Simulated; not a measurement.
C2H3ClFSi, SMILES C=C[Si](F)Cl, a ladder of methods at one geometry

With the program through its Python package.

Notebook, run cell by cell (the value of a cell's last expression is shown):

In [1]:
```python
from pathlib import Path
import warnings

import dft as az
from ase import Atoms
import numpy as np
```

In [2]:
```python
warnings.simplefilter('ignore', az.DeckWarning)
```

In [3]:
```python
atoms = Atoms(['C', 'C', 'Si', 'F', 'Cl', 'H', 'H', 'H'], positions=[
    (0.1431, 0.3, 1.412),
    (0.2527, -0.2994, 0.2341),
    (-0.9018, -0.2644, -1.2284),
    (-0.4513, -1.5465, -2.1062),
    (-0.2314, 1.3976, -2.237),
    (-0.7593, 0.9995, 1.6081),
    (0.8669, 0.2529, 2.19),
    (1.1734, -0.897, 0.0714),
])
geometry = az.Crystal.molecule_from_ase(atoms)
```

In [4]:
```python
setup = (
    geometry.calculation()
    .basis(gaussian='cc-pVDZ')
    .spin('collinear', total=1)
    .accuracy('medium')
)
```

In [5]:
```python
print('functional    E (Ha)        dipole (D)   HOMO (eV)  LUMO (eV)')
for name in ['cam_b3lyp', 'hse06', 'lc_wpbe', 'r2scan', 'lda']:
    summary = setup.functional(name).forces().orbitals().run(runs_dir='runs').report
    lines = Path(summary['orbitals_path']).read_text().splitlines()
    field_of = lambda key: [line.split('=')[1].strip() for line in lines if line.startswith(key)]
    orbitals = [(27.211386 * float(e), s, float(n)) for e, s, n in zip(field_of('Ene='), field_of('Spin='), field_of('Occup='))]
    homo = max(e for e, _, n in orbitals if n > 0.5)
    lumo = min(e for e, _, n in orbitals if n < 0.5)
    dipole = 4.803205 * np.linalg.norm(summary['charge_distribution']['dipole_moment_e_ang'])
    print(f'{name:10s} {summary["free_energy_ev"] / 27.211386246:14.6f} {dipole:9.3f} {homo:11.3f} {lumo:10.3f}')
```
```text
functional    E (Ha)        dipole (D)   HOMO (eV)  LUMO (eV)
cam_b3lyp     -927.532541     2.191      -8.118     -2.282
hse06         -927.104426     2.196      -6.497     -3.589
lc_wpbe       -927.251529     2.250      -9.582     -0.858
r2scan        -927.447028     2.118      -6.041     -3.664
lda           -923.563826     2.011      -5.543     -4.420
```

What to keep in mind:
- The settings weren't tested for convergence.
- The geometry is a force-field or estimated start, not a minimum of this method, and the basis set is short of its limit. A lower total doesn't mark the better method: functionals have no common bound, and MP2 and coupled cluster aren't variational.
- The species is open-shell (spin multiplicity 2).
- Levels such as HOMO and LUMO are orbital energies: with these approximate functionals they aren't the ionisation energy and electron affinity, and their gap isn't the fundamental gap.
- For Al to Cl the sets with a tight d function, cc-pV(X+d)Z, are usual.
- hse06 follows the composition of plane-wave codes, whose totals differ by tens of mHa, up to about 0.1 Ha, from the form usual in Gaussian-basis programs (wpbeh).
- The whole script took 13 s on 1 thread of AMD EPYC 9R45 96-Core Processor (Zen 5), with other jobs on the host, peak memory 0.38 GiB.
